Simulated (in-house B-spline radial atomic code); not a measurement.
# Cf²³⁺: excited configurations in jj coupling

Wanted: excitation energies of Cf²³⁺ as differences of total energies (ΔSCF).

Program: in-house B-spline radial atomic code version 1. Level of theory: Dirac-Hartree-Fock, average of configuration, Fermi nucleus, basis-set limit. These are calculated values, not measurements, unless marked.

**1. The atom as given**

```
element       : californium (Z = 98)
charge        : +23
electrons     : 75
configuration : 1s2 2s2 2p6 3s2 3p6 3d10 4s2 4p6 4d10 4f14 5s2 5p6 5d-4 5d+3
Hamiltonian   : Dirac-Coulomb
nucleus       : Fermi, rms radius 5.843 fm
```

In configurations, a minus sign after the shell means j = l − 1/2 and a plus sign j = l + 1/2; the count of electrons follows.

Settings, as recorded:

```ini
Z = 98
electrons = 75.0
configuration = 1s2 2s2 2p6 3s2 3p6 3d10 4s2 4p6 4d10 4f14 5s2 5p6 5d-4 5d+3
hamiltonian = dirac
method = hf
spin_polarised = False
nucleus = fermi
rms_radius = 5.843482606682491
mass_number = 251
atomic_mass = 251.079587171
speed_of_light = 137.035999084
```

The reference is known from an earlier run: -32873.013305 hartree in all. Up to eight levels, counted from the top:

```csv
orbital,occupation,energy (eV),<r> (bohr)
4d5/2,6,-1501.21,0.3264
4f5/2,6,-1105.38,0.3092
4f7/2,8,-1087.94,0.3141
5s1/2,2,-952.04,0.5765
5p1/2,2,-871.62,0.5906
5p3/2,4,-771.18,0.6521
5d3/2,4,-647.27,0.6884
5d5/2,3,-630.60,0.7067
```

**2. Configuration 1s2 2s2 2p6 3s2 3p6 3d10 4s2 4p6 4d-3 4d+6 4f14 5s2 5p6 5d-4 5d+3 6p-1**

Settings: those of step 1 with these lines changed.

```diff
@@ -2,3 +2,3 @@
 electrons = 75.0
-configuration = 1s2 2s2 2p6 3s2 3p6 3d10 4s2 4p6 4d10 4f14 5s2 5p6 5d-4 5d+3
+configuration = 1s2 2s2 2p6 3s2 3p6 3d10 4s2 4p6 4d-3 4d+6 4f14 5s2 5p6 5d-4 5d+3 6p-1
 hamiltonian = dirac
```

Main fields of the result record, rounded:

```text
status: converged
iterations: 9
energy [hartree]: {"total": -32832.7132831, "kinetic": 41705.0553754, "nuclear": -84514.8024731, "coulomb": 10472.6024254, "exact_exchange": -495.568610859}
breit [hartree]: {"gaunt": 52.92091, "retardation": -5.529664, "frequency_dependence": -1.369193}
qed [hartree]: {"self_energy": 44.86627, "uehling": -12.38944, "wichmann_kroll": 0.7057468}
recoil [hartree]: 0.03961377
total_with_corrections [hartree]: -32753.469042
orbitals [hartree, bohr; first row names the columns]:
  - ["name", "occ", "eps", "<r>"]
  - ["1s1/2", 2.0, -5019.3012, 0.012401]
  - ["2s1/2", 2.0, -986.09121, 0.051143]
  - ["2p1/2", 2.0, -952.86733, 0.04106]
  - ["2p3/2", 4.0, -759.15291, 0.052104]
  - ["3s1/2", 2.0, -273.45621, 0.1334]
  - ["3p1/2", 2.0, -258.31478, 0.12492]
  - ["3p3/2", 4.0, -212.44693, 0.14456]
  - ["3d3/2", 4.0, -188.9583, 0.12449]
  - ["3d5/2", 6.0, -180.11509, 0.13006]
  - ["4s1/2", 2.0, -89.315909, 0.28712]
  - ["4p1/2", 2.0, -82.160109, 0.28423]
  - ["4p3/2", 4.0, -69.687085, 0.32024]
  - ["4d3/2", 3.0, -58.66702, 0.3155]
  - ["4d5/2", 6.0, -56.336546, 0.32474]
  - ["4f5/2", 6.0, -41.707548, 0.30673]
  - ["4f7/2", 8.0, -41.196571, 0.31152]
  - ["5s1/2", 2.0, -35.64524, 0.57166]
  - ["5p1/2", 2.0, -32.675952, 0.58491]
  - ["5p3/2", 4.0, -28.882487, 0.64549]
  - ["5d3/2", 4.0, -24.272368, 0.67912]
  - ["5d5/2", 3.0, -23.655, 0.69734]
  - ["6p1/2", 1.0, -16.929462, 1.0534]
sum_r [bohr^k]: {"-1": 862.6425, "1": 23.199, "2": 12.14973}
energy_minus_base [hartree]: 40.3000215
energy_minus_base_with_corrections [hartree]: 40.2542623
```

It took 1.7 s on 1 thread, shared host.

energy_minus_base is the energy less that of the reference run.

**3. Configuration 1s2 2s2 2p6 3s2 3p6 3d10 4s2 4p6 4d10 4f14 5s2 5p6 5d-2 5d+5**

Settings: those of step 2 with these lines changed.

```diff
@@ -2,3 +2,3 @@
 electrons = 75.0
-configuration = 1s2 2s2 2p6 3s2 3p6 3d10 4s2 4p6 4d-3 4d+6 4f14 5s2 5p6 5d-4 5d+3 6p-1
+configuration = 1s2 2s2 2p6 3s2 3p6 3d10 4s2 4p6 4d10 4f14 5s2 5p6 5d-2 5d+5
 hamiltonian = dirac
```

From the record:

```text
status: converged
iterations: 9
energy [hartree]: {"total": -32871.8586999, "kinetic": 41739.1690859, "nuclear": -84673.8145493, "coulomb": 10563.695696, "exact_exchange": -500.908932422}
breit [hartree]: {"gaunt": 52.96746, "retardation": -5.536859, "frequency_dependence": -1.369222}
qed [hartree]: {"self_energy": 44.85509, "uehling": -12.38615, "wichmann_kroll": 0.7055467}
recoil [hartree]: 0.03960557
total_with_corrections [hartree]: -32792.5832325
orbitals [hartree, bohr; first row names the columns]:
  - ["name", "occ", "eps", "<r>"]
  - ["1s1/2", 2.0, -5017.616, 0.0124]
  - ["2s1/2", 2.0, -984.38728, 0.051146]
  - ["2p1/2", 2.0, -951.15283, 0.041064]
  - ["2p3/2", 4.0, -757.45342, 0.052109]
  - ["3s1/2", 2.0, -271.94729, 0.13344]
  - ["3p1/2", 2.0, -256.78501, 0.12497]
  - ["3p3/2", 4.0, -210.95987, 0.14463]
  - ["3d3/2", 4.0, -187.45436, 0.12444]
  - ["3d5/2", 6.0, -178.60042, 0.13012]
  - ["4s1/2", 2.0, -88.180656, 0.28779]
  - ["4p1/2", 2.0, -81.146598, 0.28515]
  - ["4p3/2", 4.0, -68.608849, 0.32131]
  - ["4d3/2", 4.0, -57.494591, 0.31579]
  - ["4d5/2", 6.0, -55.258528, 0.32628]
  - ["4f5/2", 6.0, -40.652433, 0.30905]
  - ["4f7/2", 8.0, -40.047905, 0.31416]
  - ["5s1/2", 2.0, -35.01763, 0.57638]
  - ["5p1/2", 2.0, -31.854391, 0.58956]
  - ["5p3/2", 4.0, -28.476482, 0.65181]
  - ["5d3/2", 2.0, -23.786321, 0.68763]
  - ["5d5/2", 5.0, -23.216435, 0.70615]
sum_r [bohr^k]: {"-1": 864.265, "1": 22.65623, "2": 11.2788}
energy_minus_base [hartree]: 1.15460467
energy_minus_base_with_corrections [hartree]: 1.14007176
```

Run time: 1.6 s. Hardware: 1 thread, shared host.

**4. 1s2 2s2 2p6 3s2 3p6 3d10 4s2 4p6 4d10 4f14 5s2 5p6 5d-3 5d+4**

Settings: those of step 3 with these lines changed.

```diff
@@ -2,3 +2,3 @@
 electrons = 75.0
-configuration = 1s2 2s2 2p6 3s2 3p6 3d10 4s2 4p6 4d10 4f14 5s2 5p6 5d-2 5d+5
+configuration = 1s2 2s2 2p6 3s2 3p6 3d10 4s2 4p6 4d10 4f14 5s2 5p6 5d-3 5d+4
 hamiltonian = dirac
```

From the record:

```text
status: converged
iterations: 9
energy [hartree]: {"total": -32872.4253245, "kinetic": 41740.8909104, "nuclear": -84678.0564533, "coulomb": 10565.514777, "exact_exchange": -500.774558561}
breit [hartree]: {"gaunt": 52.97544, "retardation": -5.536837, "frequency_dependence": -1.368754}
qed [hartree]: {"self_energy": 44.85363, "uehling": -12.38609, "wichmann_kroll": 0.7055434}
recoil [hartree]: 0.03960648
total_with_corrections [hartree]: -32793.1427961
orbitals [hartree, bohr; first row names the columns]:
  - ["name", "occ", "eps", "<r>"]
  - ["1s1/2", 2.0, -5017.5718, 0.0124]
  - ["2s1/2", 2.0, -984.34933, 0.051146]
  - ["2p1/2", 2.0, -951.12761, 0.041064]
  - ["2p3/2", 4.0, -757.40605, 0.052109]
  - ["3s1/2", 2.0, -271.91757, 0.13345]
  - ["3p1/2", 2.0, -256.75938, 0.12497]
  - ["3p3/2", 4.0, -210.92787, 0.14463]
  - ["3d3/2", 4.0, -187.44196, 0.12443]
  - ["3d5/2", 6.0, -178.55974, 0.13013]
  - ["4s1/2", 2.0, -88.153458, 0.2878]
  - ["4p1/2", 2.0, -81.136113, 0.28511]
  - ["4p3/2", 4.0, -68.577269, 0.32134]
  - ["4d3/2", 4.0, -57.498443, 0.31574]
  - ["4d5/2", 6.0, -55.213607, 0.32635]
  - ["4f5/2", 6.0, -40.637432, 0.30914]
  - ["4f7/2", 8.0, -40.014676, 0.31414]
  - ["5s1/2", 2.0, -35.002302, 0.57647]
  - ["5p1/2", 2.0, -31.94307, 0.59009]
  - ["5p3/2", 4.0, -28.408441, 0.65194]
  - ["5d3/2", 3.0, -23.7867, 0.68781]
  - ["5d5/2", 4.0, -23.195356, 0.70645]
sum_r [bohr^k]: {"-1": 864.3083, "1": 22.6418, "2": 11.25581}
energy_minus_base [hartree]: 0.587980076
energy_minus_base_with_corrections [hartree]: 0.580508202
```

It took 1.6 s on 1 thread, shared host.

**5. All configurations in order**

| net move | configuration | energy above the reference (eV) | with Breit, QED, recoil (eV) | largest <r> (bohr) |
| --- | --- | --- | --- | --- |
| 5d3/2 → 5d5/2 | 1s2 2s2 2p6 3s2 3p6 3d10 4s2 4p6 4d10 4f14 5s2 5p6 5d-3 5d+4 | 16.000 | 15.796 | 0.706 |
| 2×5d3/2 → 2×5d5/2 | 1s2 2s2 2p6 3s2 3p6 3d10 4s2 4p6 4d10 4f14 5s2 5p6 5d-2 5d+5 | 31.418 | 31.023 | 0.706 |
| 4d3/2 → 6p1/2 | 1s2 2s2 2p6 3s2 3p6 3d10 4s2 4p6 4d-3 4d+6 4f14 5s2 5p6 5d-4 5d+3 6p-1 | 1096.62 | 1095.37 | 1.05 |

What this shows: The lowest of them is 5d3/2 → 5d5/2 at 16.000 eV and the highest 4d3/2 → 6p1/2 at 1096.62 eV. Koopmans' estimate of the ionisation threshold is 630.60 eV; 1 configuration exceeds it by over 2 % and could autoionise. These are averages over configurations, without correlation, not spectroscopic levels.
